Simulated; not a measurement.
# Hf2TiN3: further runs on a relaxed guess, part 3 of 3

This session takes a relaxed cell of Hf2TiN3 and sets out to compute bands, density of states and charges, tighten the relaxation and test it by its phonons.

DFT PBE, scalar-relativistic, plane waves, PAW. Earlier steps stand in the parts before.

## 6. Phonon dispersion

File input.yaml:

```yaml
crystal:
  lattice:
    - [3.0949157005, 2.89e-08, 0.0]
    - [-1.5474578752, 2.6802756047, 0.0]
    - [0.0, 0.0, 16.0670082245]
  atoms:
    - { symbol: Hf, position: [0.6666666667, 0.3333333333, 0.086068877] }
    - { symbol: Hf, position: [0.6666666667, 0.3333333333, 0.413931123] }
    - { symbol: Hf, position: [0.3333333333, 0.6666666667, 0.913931123] }
    - { symbol: Hf, position: [0.3333333333, 0.6666666667, 0.586068877] }
    - { symbol: Ti, position: [0.6666666667, 0.3333333333, 0.75] }
    - { symbol: Ti, position: [0.3333333333, 0.6666666667, 0.25] }
    - { symbol: "N", position: [0.0, 0.0, 0.8292848299] }
    - { symbol: "N", position: [0.0, 0.0, 0.1707151701] }
    - { symbol: "N", position: [0.0, 0.0, 0.5] }
    - { symbol: "N", position: [0.0, 0.0, 0.0] }
    - { symbol: "N", position: [0.0, 0.0, 0.3292848299] }
    - { symbol: "N", position: [0.0, 0.0, 0.6707151701] }
basis:
  ecutwfc: 420
kpoints:
  mp_grid: { grid: [12, 12, 4] }
hamiltonian:
  xc: pbe
scf:
  occupations: { method: fermi_dirac, width: 0.15 }
output:
  eigenvalues: true
phonons:
  method: dfpt
  qmesh: [3, 3, 1]
  temperatures: { t_max: 1000, t_step: 100 }
  qpath:
    path:
      - [[0.0, 0.0, 0.0], [0.5, 0.0, 0.0], [0.33333333, 0.33333333, 0.0], [0.0, 0.0, 0.0], [0.0, 0.0, 0.5], [0.5, 0.0, 0.5], [0.33333333, 0.33333333, 0.5], [0.0, 0.0, 0.5]]
      - [[0.5, 0.0, 0.5], [0.5, 0.0, 0.0]]
      - [[0.33333333, 0.33333333, 0.5], [0.33333333, 0.33333333, 0.0]]
    npoints: 8
```

Started as:

```bash
$ dft run input.yaml --threads 4 --pin off --max-ram 8192MiB --backend cpu --events-out ev --progress --plain --runs-dir out
```

The log of the run:

```text
Warning: RAYON_NUM_THREADS=4 ignored (pool sized by the plan → 4); use --threads N
band count auto-derived: 97 (N_el = 158.0; filled up to band 79; 95 by the electrons, moments and atoms)
Engine: dft, x86_64-unknown-linux-gnu
Pseudopotentials: kind: paw
Pseudopotential: Hf, paw, valence charge 26, recommended cutoff 420 eV (normal), Hf.paw
Pseudopotential: Ti, paw, valence charge 12, recommended cutoff 420 eV (normal), Ti.paw
Pseudopotential: N, paw, valence charge 5, recommended cutoff 420 eV (normal), N.paw
Functional definition: PBE
  parameter kappa = 0.804
  parameter beta = 0.06672455060314922
  exchange = pbe_x(kappa = kappa, mu = beta*pi^2/3)
  correlation = pbe_c(beta = beta)
Crystal: 12 atoms, lattice volume = 133.279 Å³
Basis set: ecut = 420 eV, 2597 PW (Γ), exchange–correlation on 48×48×216 points (8 copies of the dense FFT grid, shifted against one another)
Bands: 97, of which v1, the nominal top of the filled ones, is band 79 counted from 1 (78 counted from 0)
Symmetry: 24 space group operations
k-points: 57 of 576
Non-local potential: Hf, projectors of the file, l = 0: 3, l = 1: 2, l = 2: 2, l = 3: 3
Non-local potential: Ti, projectors of the file, l = 0: 3, l = 1: 2, l = 2: 3, l = 3: 1
Non-local potential: N, projectors of the file, l = 0: 2, l = 1: 2, l = 2: 1
PAW form: soft (Blöchl's): semilocal exchange-correlation on the pseudo side does not see the compensation charge
PAW one-centre angular grid: Hf, 590 points (default); XC on 64 Gauss nodes
PAW one-centre angular grid: Ti, 590 points (default); XC on 64 Gauss nodes
PAW one-centre angular grid: N, 110 points (default); XC on 64 Gauss nodes
Initial density: superposition of atomic densities (neutral atoms: chi_scale 0, normalization atom), corrected by the library's trained network
Initial wavefunctions: pseudopotential atomic-orbital guess
Functional: x = pbe(κ = 0.804, μ = 0.2195149727645171), c = pbe(β = 0.06672455060314922)
SCF iter   1: F=—  HF=-70208.053045 eV  |F-HF|=—  |Δ(HF+E_count)|=         —  Δρ=7.77e-3  dr2=2.29e-1  ethr=1.77e-3  ⟨swp⟩=4.3  Hψ=17163  notcnv=0  defer=7
preconditioner: auto → Kerker (q_TF=auto, 2.807 Å⁻¹)  [metal: Δε(μ)=0.009 eV  Ē_g=17.803 eV  σ=0.150 eV  W_gap=0.01  n_scr=56 (ndim 8)  ℏωp=38.9 eV  f_vac=0.000  D(μ)=3.73/eV (n_scr^D=10)]
SCF iter   2: F=—  HF=-70208.040334 eV  |F-HF|=—  |Δ(HF+E_count)|=   1.27e-2  Δρ=4.02e-3  dr2=8.10e-2  ethr=1.45e-4  ⟨swp⟩=1.0  Hψ=6384  notcnv=0  defer=9
SCF iter   3: F=—  HF=-70208.035081 eV  |F-HF|=—  |Δ(HF+E_count)|=   5.25e-3  Δρ=7.23e-4  dr2=4.43e-3  ethr=5.12e-5  ⟨swp⟩=1.1  Hψ=5492  notcnv=0  defer=9
SCF iter   4: F=—  HF=-70208.034711 eV  |F-HF|=—  |Δ(HF+E_count)|=   3.71e-4  Δρ=3.23e-4  dr2=3.79e-4  ethr=2.80e-6  ⟨swp⟩=2.3  Hψ=8142  notcnv=0  defer=9
SCF iter   5: F=—  HF=-70208.034610 eV  |F-HF|=—  |Δ(HF+E_count)|=   1.01e-4  Δρ=2.10e-4  dr2=1.74e-4  ethr=2.40e-7  ⟨swp⟩=2.0  Hψ=8989  notcnv=0  defer=9
SCF iter   6: F=—  HF=-70208.034560 eV  |F-HF|=—  |Δ(HF+E_count)|=   5.01e-5  Δρ=7.90e-5  dr2=1.73e-5  ethr=1.10e-7  ⟨swp⟩=2.0  Hψ=8291  notcnv=0  defer=9
SCF iter   7: F=—  HF=-70208.034565 eV  |F-HF|=—  |Δ(HF+E_count)|=   4.97e-6  Δρ=2.73e-5  dr2=2.42e-6  ethr=1.09e-8  ⟨swp⟩=2.0  Hψ=8955  notcnv=0  defer=9
SCF iter   8: F=—  HF=-70208.034541 eV  |F-HF|=—  |Δ(HF+E_count)|=   2.37e-5  Δρ=8.21e-6  dr2=1.32e-7  ethr=1.53e-9  ⟨swp⟩=2.0  Hψ=6528  notcnv=0  defer=9
SCF iter   9: F=—  HF=-70208.034541 eV  |F-HF|=—  |Δ(HF+E_count)|=   2.07e-8  Δρ=2.33e-6  dr2=7.67e-9  ethr=8.38e-11  ⟨swp⟩=2.0  Hψ=10020  notcnv=0  defer=9
SCF iter  10: F=—  HF=-70208.034541 eV  |F-HF|=—  |Δ(HF+E_count)|=   2.05e-9  Δρ=7.06e-7  dr2=9.95e-10  ethr=4.86e-12  ⟨swp⟩=2.0  Hψ=8371  notcnv=0  defer=9
SCF iter  11: F=—  HF=-70208.034541 eV  |F-HF|=—  |Δ(HF+E_count)|=  5.82e-11  Δρ=2.38e-7  dr2=7.33e-11  ethr=1.00e-12  ⟨swp⟩=2.0  Hψ=8655  notcnv=0  defer=9
SCF iter  12: F=—  HF=-70208.034541 eV  |F-HF|=—  |Δ(HF+E_count)|=  2.91e-11  Δρ=8.55e-8  dr2=7.84e-12  ethr=1.00e-12  ⟨swp⟩=8.6  Hψ=27171  notcnv=0
SCF iter  13: F=-70208.034541 eV  HF=-70208.034541 eV  |F-HF|=2.91e-11  |Δ(HF+E_count)|=  2.91e-11  Δρ=1.81e-8  dr2=5.23e-13  ethr=1.00e-12  ⟨swp⟩=5.7  Hψ=23063  notcnv=0
SCF 1 converged in 13 iterations: F = -70208.034541 eV  dr2 = 5.23e-13
phonons: the bands overlap, so this run is a metal and interpolates without the dipole-dipole term. If the crystal is really an insulator or semiconductor, its LO-TO splitting is missing
NSCF: frozen V_eff on 57 k-points
NSCF: frozen V_eff on 164 k-points
DFPT response loops at q = (0, 0, 0) (fractional): preconditioner auto → Kerker (q_TF=auto, 2.807 Å⁻¹) (partly filled bands, converged f_vac=0.000); β = 1.00, the filter's whole step (`scf.mixing.beta` (0.50) is not read by the response loops under this deck's `scf.mixing.preconditioner`; to damp them name `kerker` or `kerker_dos`, under which they read `scf.mixing.beta`, and type it under 1.00, their step now; both keys bind the ground state too); Broyden in place of MSR1
NSCF: frozen V_eff on 624 k-points
DFPT response loops at q = (0, 0.3333333333333333, 0) (fractional): mixed as the last ones told, above
phonons.qmesh, q = [0.0000, 0.3333, 0.0000]: its response loops start from zero, take more passes and end by a threshold: the memory limit or budget leaves too little room for the subspace of the ground state's own states beside the solves, or none could be made (phonons.method)
```

Run time: 39 min. Hardware: 4 threads of Intel Xeon Platinum 8375C at 2.90GHz (Ice Lake), shared host.

The run hit its time limit, so its numbers aren't used.

## 7. Linear response at Γ

input.yaml, as its differences from that of step 6:

```diff
@@ -30,9 +30 @@
   method: dfpt
-  qmesh: [3, 3, 1]
-  temperatures: { t_max: 1000, t_step: 100 }
-  qpath:
-    path:
-      - [[0.0, 0.0, 0.0], [0.5, 0.0, 0.0], [0.33333333, 0.33333333, 0.0], [0.0, 0.0, 0.0], [0.0, 0.0, 0.5], [0.5, 0.0, 0.5], [0.33333333, 0.33333333, 0.5], [0.0, 0.0, 0.5]]
-      - [[0.5, 0.0, 0.5], [0.5, 0.0, 0.0]]
-      - [[0.33333333, 0.33333333, 0.5], [0.33333333, 0.33333333, 0.0]]
-    npoints: 8
```

Started as:

```bash
$ dft run input.yaml --threads 4 --pin off --max-ram 8192MiB --backend cpu --events-out ev --progress --plain --runs-dir out
```

The log of the run:

```text
Warning: RAYON_NUM_THREADS=4 ignored (pool sized by the plan → 4); use --threads N
band count auto-derived: 97 (N_el = 158.0; filled up to band 79; 95 by the electrons, moments and atoms)
Engine: dft, x86_64-unknown-linux-gnu
Pseudopotentials: kind: paw
Pseudopotential: Hf, paw, valence charge 26, recommended cutoff 420 eV (normal), Hf.paw
Pseudopotential: Ti, paw, valence charge 12, recommended cutoff 420 eV (normal), Ti.paw
Pseudopotential: N, paw, valence charge 5, recommended cutoff 420 eV (normal), N.paw
Functional definition: PBE
  parameter kappa = 0.804
  parameter beta = 0.06672455060314922
  exchange = pbe_x(kappa = kappa, mu = beta*pi^2/3)
  correlation = pbe_c(beta = beta)
Crystal: 12 atoms, lattice volume = 133.279 Å³
Basis set: ecut = 420 eV, 2597 PW (Γ), exchange–correlation on 48×48×216 points (8 copies of the dense FFT grid, shifted against one another)
Bands: 97, of which v1, the nominal top of the filled ones, is band 79 counted from 1 (78 counted from 0)
Symmetry: 24 space group operations
k-points: 164 of 576 (irreducible under 2 space group operations, time reversal used)
Non-local potential: Hf, projectors of the file, l = 0: 3, l = 1: 2, l = 2: 2, l = 3: 3
Non-local potential: Ti, projectors of the file, l = 0: 3, l = 1: 2, l = 2: 3, l = 3: 1
Non-local potential: N, projectors of the file, l = 0: 2, l = 1: 2, l = 2: 1
PAW form: soft (Blöchl's): semilocal exchange-correlation on the pseudo side does not see the compensation charge
PAW one-centre angular grid: Hf, 590 points (default); XC on 64 Gauss nodes
PAW one-centre angular grid: Ti, 590 points (default); XC on 64 Gauss nodes
PAW one-centre angular grid: N, 110 points (default); XC on 64 Gauss nodes
Initial density: superposition of atomic densities (neutral atoms: chi_scale 0, normalization atom), corrected by the library's trained network
Initial wavefunctions: pseudopotential atomic-orbital guess
Functional: x = pbe(κ = 0.804, μ = 0.2195149727645171), c = pbe(β = 0.06672455060314922)
SCF iter   1: F=—  HF=-70208.053014 eV  |F-HF|=—  |Δ(HF+E_count)|=         —  Δρ=7.77e-3  dr2=2.29e-1  ethr=1.77e-3  ⟨swp⟩=4.3  Hψ=49423  notcnv=0  defer=26
preconditioner: auto → Kerker (q_TF=auto, 2.807 Å⁻¹)  [metal: Δε(μ)=0.009 eV  Ē_g=17.803 eV  σ=0.150 eV  W_gap=0.01  n_scr=56 (ndim 8)  ℏωp=38.9 eV  f_vac=0.000  D(μ)=3.73/eV (n_scr^D=10)]
SCF iter   2: F=—  HF=-70208.040334 eV  |F-HF|=—  |Δ(HF+E_count)|=   1.27e-2  Δρ=4.02e-3  dr2=8.10e-2  ethr=1.45e-4  ⟨swp⟩=1.0  Hψ=18368  notcnv=0  defer=28
SCF iter   3: F=—  HF=-70208.035081 eV  |F-HF|=—  |Δ(HF+E_count)|=   5.25e-3  Δρ=7.22e-4  dr2=4.42e-3  ethr=5.12e-5  ⟨swp⟩=1.1  Hψ=15789  notcnv=0  defer=28
SCF iter   4: F=—  HF=-70208.034711 eV  |F-HF|=—  |Δ(HF+E_count)|=   3.69e-4  Δρ=3.23e-4  dr2=3.77e-4  ethr=2.79e-6  ⟨swp⟩=2.2  Hψ=23485  notcnv=0  defer=28
SCF iter   5: F=—  HF=-70208.034613 eV  |F-HF|=—  |Δ(HF+E_count)|=   9.85e-5  Δρ=2.10e-4  dr2=1.74e-4  ethr=2.39e-7  ⟨swp⟩=2.0  Hψ=26018  notcnv=0  defer=28
SCF iter   6: F=—  HF=-70208.034563 eV  |F-HF|=—  |Δ(HF+E_count)|=   5.00e-5  Δρ=7.86e-5  dr2=1.73e-5  ethr=1.10e-7  ⟨swp⟩=2.0  Hψ=23870  notcnv=0  defer=28
SCF iter   7: F=—  HF=-70208.034558 eV  |F-HF|=—  |Δ(HF+E_count)|=   4.68e-6  Δρ=2.73e-5  dr2=2.42e-6  ethr=1.10e-8  ⟨swp⟩=2.0  Hψ=25788  notcnv=0  defer=28
SCF iter   8: F=—  HF=-70208.034541 eV  |F-HF|=—  |Δ(HF+E_count)|=   1.70e-5  Δρ=8.18e-6  dr2=1.32e-7  ethr=1.53e-9  ⟨swp⟩=2.0  Hψ=18485  notcnv=0  defer=28
SCF iter   9: F=—  HF=-70208.034541 eV  |F-HF|=—  |Δ(HF+E_count)|=   2.04e-8  Δρ=2.33e-6  dr2=7.63e-9  ethr=8.35e-11  ⟨swp⟩=2.0  Hψ=28831  notcnv=0  defer=28
SCF iter  10: F=—  HF=-70208.034541 eV  |F-HF|=—  |Δ(HF+E_count)|=   2.04e-9  Δρ=7.07e-7  dr2=9.96e-10  ethr=4.83e-12  ⟨swp⟩=2.0  Hψ=24077  notcnv=0  defer=28
SCF iter  11: F=—  HF=-70208.034541 eV  |F-HF|=—  |Δ(HF+E_count)|=  1.02e-10  Δρ=2.38e-7  dr2=7.38e-11  ethr=1.00e-12  ⟨swp⟩=2.0  Hψ=24873  notcnv=0  defer=28
SCF iter  12: F=—  HF=-70208.034541 eV  |F-HF|=—  |Δ(HF+E_count)|=  2.91e-11  Δρ=8.51e-8  dr2=7.80e-12  ethr=1.00e-12  ⟨swp⟩=9.1  Hψ=79156  notcnv=0
SCF iter  13: F=-70208.034541 eV  HF=-70208.034541 eV  |F-HF|=2.91e-11  |Δ(HF+E_count)|=    0.00e0  Δρ=1.80e-8  dr2=5.20e-13  ethr=1.00e-12  ⟨swp⟩=5.8  Hψ=66985  notcnv=0
SCF 1 converged in 13 iterations: F = -70208.034541 eV  dr2 = 5.20e-13
DFPT response loops at Γ: preconditioner auto → Kerker (q_TF=auto, 2.807 Å⁻¹) (partly filled bands, converged f_vac=0.000); β = 1.00, the filter's whole step (`scf.mixing.beta` (0.50) is not read by the response loops under this deck's `scf.mixing.preconditioner`; to damp them name `kerker` or `kerker_dos`, under which they read `scf.mixing.beta`, and type it under 1.00, their step now; both keys bind the ground state too); Broyden in place of MSR1
```

It took 13 min on 4 threads of Intel Xeon Platinum 8375C at 2.90GHz (Ice Lake), shared host.

It was stopped at the time limit.

## 8. What came out

This closing draws on all 3 parts.

| quantity | value |
| --- | --- |
| gap | none (metal) |
| states at the Fermi level | 3.83 per eV per cell |

In words: Bands cross the Fermi level: a metal at this level of theory. Of the projected weight within 0.25 eV of the Fermi level, the largest part is Hf 5d (45 %) and Ti 3d (37 %). These runs have no spin-orbit coupling; with Hf it would split and shift bands.
